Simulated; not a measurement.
# AlB2N3: what a guessed cell relaxes into, part 2 of 2

The task: take a trial cell of AlB2N3 to zero force and stress.

DFT PBE, scalar-relativistic, plane waves, PAW. Earlier steps stand in the parts before.

### 4 Coarse relaxation, continued

The end of the coarse run is made exact in the group found at a tolerance of 0.06 Å and reduced to its primitive cell.

File input.yaml:

```yaml
crystal:
  lattice:
    - [2.7629054583, 0.0, 0.0]
    - [-1.3814527291, 2.3927463151, 0.0]
    - [0.0, 0.0, 6.8048466942]
  atoms:
    - { symbol: Al, position: [0.6666666667, 0.3333333333, 0.3349780438] }
    - { symbol: B, position: [0.0, 0.0, 0.9799000358] }
    - { symbol: B, position: [0.3333333333, 0.6666666667, 0.6746780806] }
    - { symbol: "N", position: [0.6666666667, 0.3333333333, 0.0566570008] }
    - { symbol: "N", position: [0.3333333333, 0.6666666667, 0.4504805248] }
    - { symbol: "N", position: [0.0, 0.0, 0.7533063143] }
basis:
  ecutwfc: 420
kpoints:
  mp_grid: { grid: [6, 6, 4] }
hamiltonian:
  xc: pbe
scf:
  occupations: { method: gaussian, width: 0.1 }
  lower_state_search: "off"
output:
  forces: true
  stress: true
  eigenvalues: true
relax:
  adjacent_minimum: "off"
  f_tol: 0.04
  max_steps: 70
  cell: { stress_tol: 0.4 }
```

Run with:

```
$ dft run input.yaml --threads 1 --pin off --max-ram 2560MiB --backend cpu --events-out ev --progress --plain --runs-dir out
```

Standard output, cut to the lines that bear on the results:

```text
Warning: RAYON_NUM_THREADS=1 ignored (pool sized by the plan → 1); use --threads N
[...]
Pseudopotentials: kind: paw
Pseudopotential: Al, paw, valence charge 3, recommended cutoff 420 eV (normal), Al.paw
Pseudopotential: B, paw, valence charge 3, recommended cutoff 420 eV (normal), B.paw
Pseudopotential: N, paw, valence charge 5, recommended cutoff 420 eV (normal), N.paw
Functional definition: PBE
[...]
Crystal: 6 atoms, lattice volume = 44.986 Å³
Basis set: ecut = 420 eV, 869 PW (Γ), exchange–correlation on 40×40×96 points (8 copies of the dense FFT grid, shifted against one another)
Bands: 18, of which v1, the nominal top of the filled ones, is band 12 counted from 1 (11 counted from 0)
Symmetry: 6 space group operations
Space group: P3m1 (ITA 156), of the structure as read, at distance tolerance 3.6e-5 Å
k-points: 24 of 144 (time reversal used)
[...]
  k-point 0: bands = ["-8.8694", "-6.9660", "-6.2261", "1.8529", "3.0642", "7.5331", "7.5331", "8.3953", "8.3953", "8.8048", "9.4361", "9.4361", "14.6899", "16.4165", "17.0569", "17.4711", "17.4711", "18.6733"]
[...]
--- Relaxed structure (1 steps of the walk, 1 accepted, 1 SCFs on fresh bases) ---
  F+E_penalty+E_count = -2006.73394550 eV   max|allowed force component| = 4.694e-3 eV/Å   (the final SCF, on the basis selected at the relaxed cell)
  cell:  # Å, volume = 44.9864 Å³
    - [2.7629054582754704, -2.88675598765036e-11, 0.0]
    - [-1.3814527291127352, 2.3927463151356774, 0.0]
    - [0.0, 0.0, 6.8048466942]
  atoms:
    - { symbol: Al, position: [0.6666666666666666, 0.33333333333333326, 0.3349780438] }
    - { symbol: B, position: [0.0, 0.0, 0.9799000358] }
    - { symbol: B, position: [0.33333333333333326, 0.6666666666666665, 0.6746780806] }
    - { symbol: N, position: [0.6666666666666666, 0.33333333333333326, 0.056657000799999996] }
    - { symbol: N, position: [0.33333333333333326, 0.6666666666666665, 0.4504805248] }
    - { symbol: N, position: [0.0, 0.0, 0.7533063143] }
```

Run time: 3.7 s. Hardware: 1 thread of Arm Neoverse V2, shared host; peak memory 0.31 GiB.

Relaxation path:

```
step  energy from step 1 (eV/cell)  largest force component (eV/Å)  pressure (GPa)  volume (Å³)
   1                        0.0000                          0.0048            0.00        44.99
   2                        0.0000                          0.0047            0.00        44.99
```

Step 1 is the start. Step 2 repeats the geometry before it on a plane-wave basis chosen anew for that cell, so its energy need not be comparable with the rows above.

|  | before | after | change |
| --- | --- | --- | --- |
| a (Å) | 2.763 | 2.763 | 0.0 % |
| b (Å) | 2.763 | 2.763 | 0.0 % |
| c (Å) | 6.805 | 6.805 | 0.0 % |
| volume (Å³/atom) | 7.50 | 7.50 | 0.0 % |
| shortest distance (Å) | 1.526 | 1.526 | 0.0 % |
| space group (0.01 Å) | P3m1 | P3m1 | same |

The run keeps the 6 symmetry operations of the start, so it could not have lowered the symmetry.

### 5 Full relaxation

The end of the coarse run is made exact in the group found at a tolerance of 0.06 Å and reduced to its primitive cell.

input.yaml: that of step 4 with these lines changed.

```diff
@@ -15,3 +15,3 @@
 kpoints:
-  mp_grid: { grid: [6, 6, 4] }
+  mp_grid: { grid: [12, 12, 4] }
 hamiltonian:
@@ -19,4 +19,3 @@
 scf:
-  occupations: { method: gaussian, width: 0.1 }
-  lower_state_search: "off"
+  occupations: { method: gaussian, width: 0.02 }
 output:
@@ -25,6 +24,10 @@
   eigenvalues: true
+  write_density: true
+  write_potential: true
+  elf: true
+  volumetric_format: npy
 relax:
   adjacent_minimum: "off"
-  f_tol: 0.04
-  max_steps: 70
-  cell: { stress_tol: 0.4 }
+  f_tol: 0.01
+  max_steps: 80
+  cell: { stress_tol: 0.05 }
```

Run with:

```
$ dft run input.yaml --threads 1 --pin off --max-ram 2560MiB --backend cpu --events-out ev --progress --plain --runs-dir out
```

Standard output, cut to the lines that bear on the results:

```text
Warning: RAYON_NUM_THREADS=1 ignored (pool sized by the plan → 1); use --threads N
[...]
[... 5 set-up lines as earlier in the session ...]
[...]
Crystal: 6 atoms, lattice volume = 44.986 Å³
Basis set: ecut = 420 eV, 869 PW (Γ), exchange–correlation on 40×40×96 points (8 copies of the dense FFT grid, shifted against one another)
Bands: 18, of which v1, the nominal top of the filled ones, is band 12 counted from 1 (11 counted from 0)
[... 2 set-up lines as earlier in the session ...]
k-points: 69 of 576 (time reversal used)
[...]
  k-point 0: bands = ["-8.8705", "-6.9670", "-6.2271", "1.8519", "3.0634", "7.5317", "7.5317", "8.3939", "8.3939", "8.8034", "9.4346", "9.4346", "14.6893", "16.4157", "17.0565", "17.4706", "17.4706", "18.6727"]
[...]
--- Relaxed structure (1 steps of the walk, 1 accepted, 1 SCFs on fresh bases) ---
  F+E_penalty+E_count = -2006.73914156 eV   max|allowed force component| = 5.782e-3 eV/Å   (the final SCF, on the basis selected at the relaxed cell)
  cell:  # Å, volume = 44.9864 Å³
    - [2.7629054582754704, -2.88675598765036e-11, 0.0]
    - [-1.3814527291127352, 2.3927463151356774, 0.0]
    - [0.0, 0.0, 6.8048466942]
  atoms:
    - { symbol: Al, position: [0.6666666666666666, 0.33333333333333326, 0.3349780438] }
    - { symbol: B, position: [0.0, 0.0, 0.9799000358] }
    - { symbol: B, position: [0.33333333333333326, 0.6666666666666665, 0.6746780806] }
    - { symbol: N, position: [0.6666666666666666, 0.33333333333333326, 0.056657000799999996] }
    - { symbol: N, position: [0.33333333333333326, 0.6666666666666665, 0.4504805248] }
    - { symbol: N, position: [0.0, 0.0, 0.7533063143] }
```

It took 11 s on 1 thread of Arm Neoverse V2, shared host; peak memory 0.35 GiB.

The steps of the relaxation:

| step | E - E(step 1) (eV/cell) | largest force component (eV/Å) | pressure (GPa) | volume (Å³) |
| --- | --- | --- | --- | --- |
| 1 | 0.0000 | 0.0059 | 0.00 | 44.99 |
| 2 | 0.0000 | 0.0058 | 0.00 | 44.99 |

Step 1 is the start. Step 2 repeats the geometry before it on a plane-wave basis chosen anew for that cell, so its energy need not be comparable with the rows above.

|  | before | after | change |
| --- | --- | --- | --- |
| a (Å) | 2.763 | 2.763 | 0.0 % |
| b (Å) | 2.763 | 2.763 | 0.0 % |
| c (Å) | 6.805 | 6.805 | 0.0 % |
| volume (Å³/atom) | 7.50 | 7.50 | 0.0 % |
| shortest distance (Å) | 1.526 | 1.526 | 0.0 % |
| space group (0.01 Å) | P3m1 | P3m1 | same |

Forces and stress were held to the start's 6 operations: a distortion of lower symmetry was not tested.

Density in a lattice plane of the grid's cell (edges 2.76 and 6.80 Å, at 0.000 of the third edge), which holds B and N.

Ten even steps from '0' (0.08 e/Å³) to '9' (3.66 e/Å³):
```
1110000011
2210000012
5310000013
9731000137
9952000259
8631000136
2210000012
0000000000
0000000000
0000111000
0001121100
0001121100
0000111000
0000000000
0000000000
0000000000
0000000000
0000111000
1111111111
0111111111
```
Columns run along the first of these edges and rows up along the second, over one cell in 10 and 20 even steps from the bottom left corner. Atoms in the plane (fractional): B at (0.00, 0.98), N at (0.00, 0.75).

ELF in the same plane.

Values, 12 rows by 6 columns:
```
0.63 0.47 0.22 0.15 0.22 0.47
0.88 0.78 0.33 0.06 0.33 0.78
0.03 0.68 0.70 0.28 0.70 0.68
0.71 0.77 0.57 0.27 0.57 0.77
0.15 0.12 0.19 0.35 0.19 0.12
0.03 0.12 0.56 0.75 0.56 0.12
0.08 0.29 0.77 0.88 0.76 0.29
0.12 0.26 0.56 0.65 0.57 0.26
0.07 0.11 0.15 0.16 0.16 0.11
0.11 0.16 0.38 0.52 0.38 0.16
0.29 0.48 0.62 0.64 0.62 0.48
0.01 0.37 0.71 0.65 0.71 0.38
```
Columns run along the first of these edges and rows up along the second, over one cell in 6 and 12 even steps from the bottom left corner. Atoms in the plane (fractional): B at (0.00, 0.98), N at (0.00, 0.75).

Both are smooth fields of the valence electrons: close to the nuclei they are not physical.

Maxima of ELF outside the ion cores: 0.94 on the B–N line, 0.6 Å from B; 0.92 on the N–B line, 0.7 Å from N; 0.91 on the Al–N line, 0.9 Å from Al.

### 6 Summary of results

The summary covers parts 1 to 2. Changes of volume or cell count from the first structure of part 1.

| quantity | value |
| --- | --- |
| symmetry at the end (tolerance 0.02 Å) | space group P3m1 (No. 156) |
| conventional cell | a = 2.763 Å, b = 2.763 Å, c = 6.805 Å, α = 90.00°, β = 90.00°, γ = 120.00° |
| volume | 7.50 Å³/atom |
| energy over the elements (uncorrected; H, N, O, F and Cl as molecules) | -0.89 eV/atom |
| gap on the mesh | 3.05 eV |

In words: The space group P3m1 (No. 156) is kept, and the volume per atom shrinks by 27.3 % from the first guess. It lies below the elements, which doesn't yet make it stable: competing phases were not computed in this session. No finished test with a distortion of lower symmetry is shown, so the end may be a saddle point.
